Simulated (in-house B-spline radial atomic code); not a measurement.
# V⁹⁺: excited configurations

Wanted: excitation energies of V⁹⁺ as differences of total energies (ΔSCF).

Method: non-relativistic BLYP, spin-polarised, spherical fractional occupations, point nucleus, basis-set limit. Code: in-house B-spline radial atomic code version 1.

**1. The atom as given**

- element: vanadium (Z = 23)
- charge: +9
- electrons: 14
- configuration: [Ne] 3s2 3p2
- Hamiltonian: non-relativistic
- nucleus: point

The outer shells:

[Ne] 3s2 3p2
```
[Ne] core
3s [↑↓]
3p [↑ ][↑ ][  ]
```

Where spins are not typed, each open shell is filled with up spins first.

**2. Reference run**

The run's settings:

```ini
Z = 23
electrons = 14.0
configuration = [Ne] 3s2 3p2
hamiltonian = nr
method = b88,lyp
spin_polarised = True
```

The program writes no log. Results of the run, from its result record (rounded, main fields):

```text
status: converged
scf [iteration, energy, orbital gradient]:
  - [1, -906.359714032, 1.25]
  - [2, -913.323073111, 0.32]
  - [3, -913.733673706, 0.12]
  - [4, -913.793545405, 0.0442]
  - [5, -913.802720767, 0.0116]
  - [6, -913.803367472, 6.52e-05]
  - [7, -913.803367488, 4.43e-06]
  - [8, -913.803367488, 1.21e-07]
energy [hartree]: {"total": -913.803367488, "kinetic": 913.260548674, "nuclear": -2056.8293416, "coulomb": 268.948469682, "xc": -39.1830442483}
orbitals [hartree, bohr; first row names the columns]:
  - ["name", "occ", "eps", "<r>", "<r^2>", "<1/r>", "r_max", "density_at_nucleus", "spin_orbit_zeta"]
  - ["1s up", 1.0, -203.67807, 0.067039, 0.0060292, 22.526, 0.0441, 3720.9, "-"]
  - ["1s down", 1.0, -203.63641, 0.067029, 0.0060274, 22.529, 0.044096, 3721.9, "-"]
  - ["2s up", 1.0, -29.451744, 0.30924, 0.11282, 4.7632, 0.25731, 329.55, "-"]
  - ["2s down", 1.0, -29.415893, 0.30901, 0.11258, 4.7638, 0.25742, 329.42, "-"]
  - ["2p up", 3.0, -26.093503, 0.27284, 0.091472, 4.7072, 0.208, "-", 0.17192]
  - ["2p down", 3.0, -26.042926, 0.27275, 0.091346, 4.7063, 0.20822, "-", 0.17175]
  - ["3s up", 1.0, -8.9506659, 0.84309, 0.80812, 1.6883, 0.7724, 60.878, "-"]
  - ["3s down", 1.0, -8.7447062, 0.84645, 0.81574, 1.6831, 0.77218, 60.579, "-"]
  - ["3p up", 2.0, -7.9600202, 0.84927, 0.83045, 1.6165, 0.76918, "-", 0.0296]
sum_r [bohr^k]: {"-1": 89.42736, "1": 5.777168, "2": 4.070677}
density_at_nucleus [bohr^-3]: 8223.196
spin_density_at_nucleus [bohr^-3]: -0.511846
mass_velocity [hartree]: -20.9905
darwin [hartree]: 15.82046
```

It took 0.14 s on 1 thread, shared host.

**3. [Ne] 3s1 3p3**

The run's settings:

```ini
Z = 23
electrons = 14.0
configuration = [Ne] 3s1 3p3
hamiltonian = nr
method = b88,lyp
spin_polarised = True
```

Result record:

```text
status: converged
scf [iteration, energy, orbital gradient]:
  - [1, -905.649435423, 1.3]
  - [2, -912.653678268, 0.296]
  - [3, -913.047530525, 0.111]
  - [4, -913.105562336, 0.0412]
  - [5, -913.114651668, 0.0107]
  - [6, -913.115257317, 8.37e-05]
  - [7, -913.115257345, 4.19e-06]
  - [8, -913.115257345, 6.17e-08]
energy [hartree]: {"total": -913.115257345, "kinetic": 912.628124998, "nuclear": -2055.49953082, "coulomb": 269.232861747, "xc": -39.4767132663}
orbitals [hartree, bohr; first row names the columns]:
  - ["name", "occ", "eps", "<r>"]
  - ["1s up", 1.0, -203.65736, 0.067039]
  - ["1s down", 1.0, -203.57232, 0.067027]
  - ["2s up", 1.0, -29.448778, 0.30934]
  - ["2s down", 1.0, -29.370201, 0.3089]
  - ["2p up", 3.0, -26.089782, 0.27295]
  - ["2p down", 3.0, -25.989958, 0.27271]
  - ["3s up", 1.0, -9.0090509, 0.84121]
  - ["3p up", 3.0, -8.0152006, 0.84696]
sum_r [bohr^k]: {"-1": 89.36954, "1": 5.77136, "2": 4.065696}
energy_minus_base [hartree]: 0.688110143
```

Wall time 0.03 s (1 thread, shared host).

energy_minus_base is the energy less that of the reference run.

**4. Configuration [He] 2s2 2p5 3s2 3p2 4s1**

The run's settings:

```ini
Z = 23
electrons = 14.0
configuration = [He] 2s2 2p5 3s2 3p2 4s1
hamiltonian = nr
method = b88,lyp
spin_polarised = True
```

Result record:

```text
status: converged
scf [iteration, energy, orbital gradient]:
  - [1, -882.140617464, 1.41]
  - [2, -890.606463988, 0.303]
  - [3, -890.977031902, 0.119]
  - [4, -891.035722894, 0.046]
  - [5, -891.045897955, 0.0104]
  - [6, -891.046420689, 6.31e-05]
  - [7, -891.046420699, 3.43e-06]
  - [8, -891.046420699, 1.06e-07]
energy [hartree]: {"total": -891.046420699, "kinetic": 890.548241079, "nuclear": -1988.96959526, "coulomb": 244.40068451, "xc": -37.0257510234}
orbitals [hartree, bohr; first row names the columns]:
  - ["name", "occ", "eps", "<r>"]
  - ["1s up", 1.0, -206.7076, 0.067014]
  - ["1s down", 1.0, -206.52656, 0.066968]
  - ["2s up", 1.0, -31.438277, 0.30418]
  - ["2s down", 1.0, -31.180625, 0.30469]
  - ["2p up", 3.0, -28.284947, 0.26667]
  - ["2p down", 2.0, -27.97179, 0.2675]
  - ["3s up", 1.0, -9.6196456, 0.81222]
  - ["3s down", 1.0, -9.3727128, 0.81847]
  - ["3p up", 2.0, -8.6455693, 0.80975]
  - ["4s up", 1.0, -4.3818142, 1.6591]
sum_r [bohr^k]: {"-1": 86.47694, "1": 6.987116, "2": 6.774865}
energy_minus_base [hartree]: 22.7569468
```

Wall time 0.03 s (1 thread, shared host).

**5. Run with [He] 2s2 2p5 3s2 3p2 4d1**

The run's settings:

```ini
Z = 23
electrons = 14.0
configuration = [He] 2s2 2p5 3s2 3p2 4d1
hamiltonian = nr
method = b88,lyp
spin_polarised = True
```

Result record:

```text
status: converged
scf [iteration, energy, orbital gradient]:
  - [1, -881.110112003, 1.41]
  - [2, -889.699877787, 0.308]
  - [3, -890.088092816, 0.12]
  - [4, -890.148944202, 0.0464]
  - [5, -890.15937601, 0.0106]
  - [6, -890.159926563, 8.8e-05]
  - [7, -890.159926577, 3.4e-06]
  - [8, -890.159926577, 1.31e-07]
energy [hartree]: {"total": -890.159926577, "kinetic": 889.662034681, "nuclear": -1986.99904958, "coulomb": 244.158203804, "xc": -36.9811154807}
orbitals [hartree, bohr; first row names the columns]:
  - ["name", "occ", "eps", "<r>"]
  - ["1s up", 1.0, -206.74769, 0.067011]
  - ["1s down", 1.0, -206.57436, 0.066964]
  - ["2s up", 1.0, -31.449809, 0.30421]
  - ["2s down", 1.0, -31.186358, 0.30467]
  - ["2p up", 3.0, -28.296707, 0.26668]
  - ["2p down", 2.0, -27.980791, 0.26745]
  - ["3s up", 1.0, -9.6339131, 0.81242]
  - ["3s down", 1.0, -9.3917373, 0.81869]
  - ["3p up", 2.0, -8.6603028, 0.80986]
  - ["4d up", 1.0, -3.5046966, 1.7451]
sum_r [bohr^k]: {"-1": 86.39126, "1": 7.073752, "2": 7.170271}
energy_minus_base [hartree]: 23.6434409
```

Run time: 0.05 s. Hardware: 1 thread, shared host.

**6. [Ne] 3s1 3p2 4d1**

The run's settings:

```ini
Z = 23
electrons = 14.0
configuration = [Ne] 3s1 3p2 4d1
hamiltonian = nr
method = b88,lyp
spin_polarised = True
```

Result record:

```text
status: converged
scf [iteration, energy, orbital gradient]:
  - [1, -900.449337734, 1.32]
  - [2, -907.77961489, 0.326]
  - [3, -908.175626589, 0.123]
  - [4, -908.234691707, 0.0459]
  - [5, -908.244075441, 0.0118]
  - [6, -908.244682837, 9.44e-05]
  - [7, -908.244682868, 4.33e-06]
  - [8, -908.244682868, 1.03e-07]
energy [hartree]: {"total": -908.244682868, "kinetic": 907.76425939, "nuclear": -2038.7038424, "coulomb": 261.467523533, "xc": -38.7726233886}
orbitals [hartree, bohr; first row names the columns]:
  - ["name", "occ", "eps", "<r>"]
  - ["1s up", 1.0, -204.36737, 0.067029]
  - ["1s down", 1.0, -204.30072, 0.067021]
  - ["2s up", 1.0, -30.033075, 0.3089]
  - ["2s down", 1.0, -29.955056, 0.30844]
  - ["2p up", 3.0, -26.685726, 0.27243]
  - ["2p down", 3.0, -26.596873, 0.27209]
  - ["3s up", 1.0, -9.3592199, 0.83174]
  - ["3p up", 2.0, -8.3667894, 0.83495]
  - ["4d up", 1.0, -3.4180232, 1.7917]
sum_r [bohr^k]: {"-1": 88.6393, "1": 6.678314, "2": 6.844067}
energy_minus_base [hartree]: 5.55868462
```

Wall time 0.05 s (1 thread, shared host).

**7. Configuration [Ne] 3s1 3p2 4p1**

The run's settings:

```ini
Z = 23
electrons = 14.0
configuration = [Ne] 3s1 3p2 4p1
hamiltonian = nr
method = b88,lyp
spin_polarised = True
```

Result record:

```text
status: converged
scf [iteration, energy, orbital gradient]:
  - [1, -901.121392987, 1.31]
  - [2, -908.329887589, 0.325]
  - [3, -908.709812777, 0.123]
  - [4, -908.766827192, 0.0461]
  - [5, -908.775962452, 0.0117]
  - [6, -908.77654179, 8.85e-05]
  - [7, -908.776541817, 4.05e-06]
  - [8, -908.776541817, 7.44e-08]
energy [hartree]: {"total": -908.776541817, "kinetic": 908.296670223, "nuclear": -2039.91221065, "coulomb": 261.640260326, "xc": -38.8012617153}
orbitals [hartree, bohr; first row names the columns]:
  - ["name", "occ", "eps", "<r>"]
  - ["1s up", 1.0, -204.3258, 0.067033]
  - ["1s down", 1.0, -204.25204, 0.067024]
  - ["2s up", 1.0, -30.026176, 0.30891]
  - ["2s down", 1.0, -29.954529, 0.30849]
  - ["2p up", 3.0, -26.677924, 0.27245]
  - ["2p down", 3.0, -26.590313, 0.27219]
  - ["3s up", 1.0, -9.3530413, 0.83152]
  - ["3p up", 2.0, -8.3602619, 0.83477]
  - ["4p up", 1.0, -3.9454673, 1.7396]
sum_r [bohr^k]: {"-1": 88.69184, "1": 6.626096, "2": 6.586955}
energy_minus_base [hartree]: 5.02682567
```

Run time: 0.04 s. Hardware: 1 thread, shared host.

**8. [Ne] 3s2 3p1 4s1**

The run's settings:

```ini
Z = 23
electrons = 14.0
configuration = [Ne] 3s2 3p1 4s1
hamiltonian = nr
method = b88,lyp
spin_polarised = True
```

Result record:

```text
status: converged
scf [iteration, energy, orbital gradient]:
  - [1, -902.236288801, 1.25]
  - [2, -909.435029626, 0.315]
  - [3, -909.822876856, 0.119]
  - [4, -909.881004772, 0.0443]
  - [5, -909.890236436, 0.0114]
  - [6, -909.890838469, 6.14e-05]
  - [7, -909.890838489, 3.95e-06]
  - [8, -909.890838489, 9.47e-08]
energy [hartree]: {"total": -909.890838489, "kinetic": 909.363203568, "nuclear": -2042.14289221, "coulomb": 261.47865643, "xc": -38.589806279}
orbitals [hartree, bohr; first row names the columns]:
  - ["name", "occ", "eps", "<r>"]
  - ["1s up", 1.0, -204.34284, 0.067031]
  - ["1s down", 1.0, -204.31362, 0.067027]
  - ["2s up", 1.0, -30.018759, 0.30876]
  - ["2s down", 1.0, -29.991135, 0.30859]
  - ["2p up", 3.0, -26.671707, 0.2723]
  - ["2p down", 3.0, -26.63692, 0.2722]
  - ["3s up", 1.0, -9.2664948, 0.83328]
  - ["3s down", 1.0, -9.1334508, 0.8353]
  - ["3p up", 1.0, -8.2772448, 0.83685]
  - ["4s up", 1.0, -4.2983873, 1.6897]
sum_r [bohr^k]: {"-1": 88.78882, "1": 6.580029, "2": 6.373655}
energy_minus_base [hartree]: 3.912529
```

It took 0.03 s on 1 thread, shared host.

**9. Run with [He] 2s2 2p5 3s2 3p2 3d1**

The run's settings:

```ini
Z = 23
electrons = 14.0
configuration = [He] 2s2 2p5 3s2 3p2 3d1
hamiltonian = nr
method = b88,lyp
spin_polarised = True
```

Result record:

```text
status: converged
scf [iteration, energy, orbital gradient]:
  - [1, -884.495827044, 1.4]
  - [2, -893.138697924, 0.317]
  - [3, -893.62238242, 0.12]
  - [4, -893.693845654, 0.0454]
  - [5, -893.705086325, 0.0112]
  - [6, -893.705822454, 5.04e-05]
  - [7, -893.705822456, 1.19e-06]
  - [8, -893.705822456, 7.47e-08]
energy [hartree]: {"total": -893.705822456, "kinetic": 893.194082016, "nuclear": -2001.31748111, "coulomb": 252.05425583, "xc": -37.6366791939}
orbitals [hartree, bohr; first row names the columns]:
  - ["name", "occ", "eps", "<r>"]
  - ["1s up", 1.0, -206.10882, 0.067008]
  - ["1s down", 1.0, -205.93775, 0.066961]
  - ["2s up", 1.0, -30.817269, 0.30463]
  - ["2s down", 1.0, -30.533845, 0.30491]
  - ["2p up", 3.0, -27.656972, 0.26709]
  - ["2p down", 2.0, -27.32724, 0.26766]
  - ["3s up", 1.0, -9.250118, 0.8229]
  - ["3s down", 1.0, -8.9562642, 0.83072]
  - ["3p up", 2.0, -8.2747512, 0.82292]
  - ["3d up", 1.0, -6.7490772, 0.78488]
sum_r [bohr^k]: {"-1": 87.0138, "1": 6.164419, "2": 4.505375}
energy_minus_base [hartree]: 20.097545
```

It took 0.04 s on 1 thread, shared host.

**10. Configuration [He] 2s2 2p5 3s2 3p2 4f1**

The run's settings:

```ini
Z = 23
electrons = 14.0
configuration = [He] 2s2 2p5 3s2 3p2 4f1
hamiltonian = nr
method = b88,lyp
spin_polarised = True
```

Result record:

```text
status: converged
scf [iteration, energy, orbital gradient]:
  - [1, -880.774014471, 1.41]
  - [2, -889.329185411, 0.305]
  - [3, -889.711191197, 0.119]
  - [4, -889.771108221, 0.0463]
  - [5, -889.781374448, 0.0104]
  - [6, -889.78191741, 5.65e-05]
  - [7, -889.781917412, 1.53e-06]
  - [8, -889.781917412, 2.55e-08]
energy [hartree]: {"total": -889.781917412, "kinetic": 889.283716589, "nuclear": -1986.06135336, "coulomb": 243.96595833, "xc": -36.9702389693}
orbitals [hartree, bohr; first row names the columns]:
  - ["name", "occ", "eps", "<r>"]
  - ["1s up", 1.0, -206.79125, 0.067011]
  - ["1s down", 1.0, -206.6179, 0.066964]
  - ["2s up", 1.0, -31.472739, 0.30399]
  - ["2s down", 1.0, -31.221884, 0.30451]
  - ["2p up", 3.0, -28.325902, 0.26645]
  - ["2p down", 2.0, -28.01947, 0.26729]
  - ["3s up", 1.0, -9.6131426, 0.81261]
  - ["3s down", 1.0, -9.3591978, 0.8175]
  - ["3p up", 2.0, -8.6395495, 0.81001]
  - ["4f up", 1.0, -3.0999191, 1.625]
sum_r [bohr^k]: {"-1": 86.35049, "1": 6.951492, "2": 6.658628}
energy_minus_base [hartree]: 24.0214501
```

It took 0.05 s on 1 thread, shared host.

**11. Energies above the reference**

| net move | configuration | 2|M_S|+1 | energy above the reference (eV) | largest <r> (bohr) |
| --- | --- | --- | --- | --- |
| 3s → 3p | [Ne] 3s1 3p3 | 5 | 18.724 | 0.847 |
| 3p → 4s | [Ne] 3s2 3p1 4s1 | 3 | 106.47 | 1.69 |
| 3s → 4p | [Ne] 3s1 3p2 4p1 | 5 | 136.79 | 1.74 |
| 3s → 4d | [Ne] 3s1 3p2 4d1 | 5 | 151.26 | 1.79 |
| 2p → 3d | [He] 2s2 2p5 3s2 3p2 3d1 | 5 | 546.88 | 0.831 |
| 2p → 4s | [He] 2s2 2p5 3s2 3p2 4s1 | 5 | 619.25 | 1.66 |
| 2p → 4d | [He] 2s2 2p5 3s2 3p2 4d1 | 5 | 643.37 | 1.75 |
| 2p → 4f | [He] 2s2 2p5 3s2 3p2 4f1 | 5 | 653.66 | 1.62 |

The lowest of them is 3s → 3p at 18.724 eV and the highest 2p → 4f at 653.66 eV. 4 of them lie more than 60 % above minus the reference's highest level (216.60 eV), in the range where a state can decay by emitting an electron. The reference has 2|M_S|+1 = 3; 7 of the configurations differ from it in spin. These are spherical averages at the typed spins, not spectroscopic levels.
